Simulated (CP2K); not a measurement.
**CH2FNOSi (SMILES O=C=N[SiH2]F): GFN2-xTB**

What is the vertical ionisation energy of CH2FNOSi at GFN2-xTB? 

Program for the calculation: CP2K 2026.2.

2 further runs of the same task are left out: 1 that didn't finish, 1 set aside as unsound or not needed. Runs told in other sessions of the task aren't counted.

### Step 1. The system as given

CH2FNOSi: 7 atoms, total charge 0, spin state singlet. As SMILES, `O=C=N[SiH2]F`. Geometry: relaxed at PBE0-D4/def2-TZVP. This is one conformer, not always the lowest.

Bond lengths: O1–C2 1.162 Å, C2–N3 1.195 Å, N3–Si4 1.694 Å, Si4–F5 1.591 Å, Si4–H6 1.475 Å, Si4–H7 1.475 Å. Angles: O1–C2–N3 178.4°, C2–N3–Si4 166.0°, N3–Si4–F5 109.2°, N3–Si4–H6 109.0°, N3–Si4–H7 109.0°, F5–Si4–H6 108.2°, F5–Si4–H7 108.2°, H6–Si4–H7 113.2°.

### Step 2. A single-point energy at GFN2-xTB

File qs.inp:

```
&FORCE_EVAL
 METHOD Quickstep
 &DFT
  &QS
   METHOD XTB
   EPS_DEFAULT 1.0E-10
   &XTB
    GFN_TYPE TBLITE
    &TBLITE
     METHOD GFN2
    &END TBLITE
    CHECK_ATOMIC_CHARGES F
   &END XTB
  &END QS
  &POISSON
   PERIODIC NONE
   POISSON_SOLVER ANALYTIC
  &END POISSON
  &SCF
   SCF_GUESS ATOMIC
   EPS_SCF 1.0E-06
   MAX_SCF 150
   ADDED_MOS 2
   &DIAGONALIZATION
    ALGORITHM STANDARD
   &END DIAGONALIZATION
   &MIXING
    METHOD DIRECT_P_MIXING
    ALPHA 0.4
   &END MIXING
  &END SCF
  &PRINT
   &MOMENTS
    PERIODIC F
    REFERENCE COM
    MAX_MOMENT 1
   &END MOMENTS
   &MO ON
    ENERGIES T
    OCCUPATION_NUMBERS T
    NDIGITS 6
    &EACH
     QS_SCF 0
    &END EACH
    ADD_LAST NUMERIC
   &END MO
   &HIRSHFELD OFF
   &END HIRSHFELD
  &END PRINT
 &END DFT
 &SUBSYS
  &CELL
   ABC 12.2 14.6 12.5
   PERIODIC NONE
  &END CELL
  &COORD
   O      4.983450     5.010500     5.551100
   C      5.250350     6.101600     5.847000
   N      5.538250     7.212300     6.179200
   Si     5.769350     8.886800     6.292000
   F      5.137050     9.589500     5.012100
   H      5.066950     9.388800     7.487900
   H      7.216550     9.172100     6.306800
  &END COORD
 &END SUBSYS
&END FORCE_EVAL

&GLOBAL
 PROJECT_NAME qs
 RUN_TYPE ENERGY
 PRINT_LEVEL MEDIUM
&END GLOBAL
```

Run with:

```console
$ OMP_NUM_THREADS=1 cp2k.psmp qs.inp > qs.out
```

What it wrote:

```text
CP2K| version string:                                       CP2K version 2026.2
[...]
 GLOBAL| Method name                                                        CP2K
[...]
 GLOBAL| Run type                                                         ENERGY
[...]
                             - Atoms:                                          7
[...]
                             - Spherical basis functions:                     27
[...]
 Number of electrons:                                                         28
[...]
  *** SCF run converged in    18 steps ***
[...]
  Fermi energy:                                                -0.26241659727889
[...]
 TB_DIPOLE| Moment [Debye]          1.00320292       1.51381755       1.55775216
 TB_DIPOLE| Derivative [a.u.]       0.00000000       0.00000000       0.00000000
[...]
 ENERGY| Total FORCE_EVAL ( QS ) energy [hartree]            -16.727157490771610
[...]
```

It took 0.28 s on 1 thread of Arm Neoverse V1, shared host.

### Step 3. The doublet cation

File qs.inp:

```
&GLOBAL
  PROJECT qs
  RUN_TYPE ENERGY
  PRINT_LEVEL MEDIUM
&END GLOBAL

&FORCE_EVAL
  METHOD QUICKSTEP
  &DFT
    CHARGE 1
    MULTIPLICITY 2
    UKS T
    &QS
      METHOD XTB
      EPS_DEFAULT 1.0E-10
      &XTB
        GFN_TYPE TBLITE
        &TBLITE
          METHOD GFN2
        &END TBLITE
        CHECK_ATOMIC_CHARGES F
      &END XTB
    &END QS
    # no periodic images
    &POISSON
      PERIODIC NONE
      POISSON_SOLVER ANALYTIC
    &END POISSON
    &SCF
      SCF_GUESS ATOMIC
      EPS_SCF 1.0E-06
      MAX_SCF 150
      ADDED_MOS 4
      &DIAGONALIZATION
        ALGORITHM STANDARD
      &END DIAGONALIZATION
      &MIXING
        METHOD DIRECT_P_MIXING
        ALPHA 0.4
      &END MIXING
      &SMEAR ON
        METHOD FERMI_DIRAC
        ELECTRONIC_TEMPERATURE [K] 300
        FIXED_MAGNETIC_MOMENT 1.0
      &END SMEAR
    &END SCF
    &PRINT
      &MOMENTS
        PERIODIC F
        REFERENCE COM
        MAX_MOMENT 1
      &END MOMENTS
      &MO ON
        ENERGIES T
        OCCUPATION_NUMBERS T
        NDIGITS 6
        &EACH
          QS_SCF 0
        &END EACH
        ADD_LAST NUMERIC
      &END MO
      &HIRSHFELD OFF
      &END HIRSHFELD
    &END PRINT
  &END DFT
  &SUBSYS
    &CELL
      ABC [angstrom] 12.2 14.6 12.5
      PERIODIC NONE
    &END CELL
    &COORD
      O      4.983450     5.010500     5.551100
      C      5.250350     6.101600     5.847000
      N      5.538250     7.212300     6.179200
      Si     5.769350     8.886800     6.292000
      F      5.137050     9.589500     5.012100
      H      5.066950     9.388800     7.487900
      H      7.216550     9.172100     6.306800
    &END COORD
  &END SUBSYS
&END FORCE_EVAL
```

Run with:

```console
$ OMP_NUM_THREADS=1 cp2k.psmp -i qs.inp > qs.out 2>&1
```

What it wrote:

```text
CP2K| version string:                                       CP2K version 2026.2
[...]
 GLOBAL| Method name                                                        CP2K
[...]
 GLOBAL| Run type                                                         ENERGY
[...]
                             - Atoms:                                          7
[...]
                             - Spherical basis functions:                     27
[...]
 Number of electrons:                                                         14
[...]
  *** SCF run converged in    30 steps ***
[...]
  Fermi energy:                                                -0.57888021717072
[...]
 TB_DIPOLE| Moment [Debye]          2.33249353       3.20540279       3.66599571
 TB_DIPOLE| Derivative [a.u.]       0.00000000       0.00000000       0.00000000
[...]
 ENERGY| Total FORCE_EVAL ( QS ) energy [hartree]            -16.179421027217739
[...]
```

Wall time 0.36 s (1 thread of Arm Neoverse V1, shared host).

### Step 4. Summary of results

At GFN2-xTB:

```
                                                   quantity         value
                             singlet CH2FNOSi: total energy  -16.72716 Eh
singlet CH2FNOSi: dipole moment (from atomic charges alone)        2.39 D
                              singlet CH2FNOSi: HOMO energy     -11.93 eV
                              singlet CH2FNOSi: LUMO energy      -6.24 eV
                            singlet CH2FNOSi: HOMO–LUMO gap       5.69 eV
                        singlet CH2FNOSi: dispersion energy  -9.54 kJ/mol
                               doublet cation: total energy  -16.17942 Eh
         doublet cation: HOMO energy (highest over α and β)     -18.43 eV
          doublet cation: LUMO energy (lowest over α and β)     -17.90 eV
                          doublet cation: dispersion energy  -7.49 kJ/mol
         vertical ionisation energy (to the doublet cation)     14.905 eV
```

**Reading.** Removing an electron at fixed nuclei costs 14.90 eV (1438 kJ/mol). xTB total energies overstate such differences by several eV unless an empirical shift is taken off; none is applied here. The dipole (singlet CH2FNOSi) comes from point charges on the atoms alone, without atomic dipoles, so it is partial.
